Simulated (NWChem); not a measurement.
System: trans-dichloroethylene (C2H2Cl2); SMILES Cl/C=C/Cl

Results from NWChem. Structure relaxed at the PBE0/def2-SVP level.

**Question.** Taking PBE/def2-TZVPD as the yardstick, which of these has the fewest basis functions while keeping “highest occupied level (eV)” within 0.2 eV of it: PBE/def2-SVPD; PBE/def2-TZVP; PBE/def2-SVP; PBE/STO-3G; PBE/def2-TZVPP?

**Answer.** PBE/def2-SVPD.
```
level           basis functions  highest occupied level (eV)
--------------  ---------------  ---------------------------
PBE/STO-3G                   30                        -4.60
PBE/def2-SVP                 74                        -5.95
PBE/def2-SVPD               110                        -6.29
PBE/def2-TZVP               148                        -6.16
PBE/def2-TZVPP              174                        -6.16
PBE/def2-TZVPD              184                        -6.23
```

The yardstick is one finite set, not the basis-set limit.
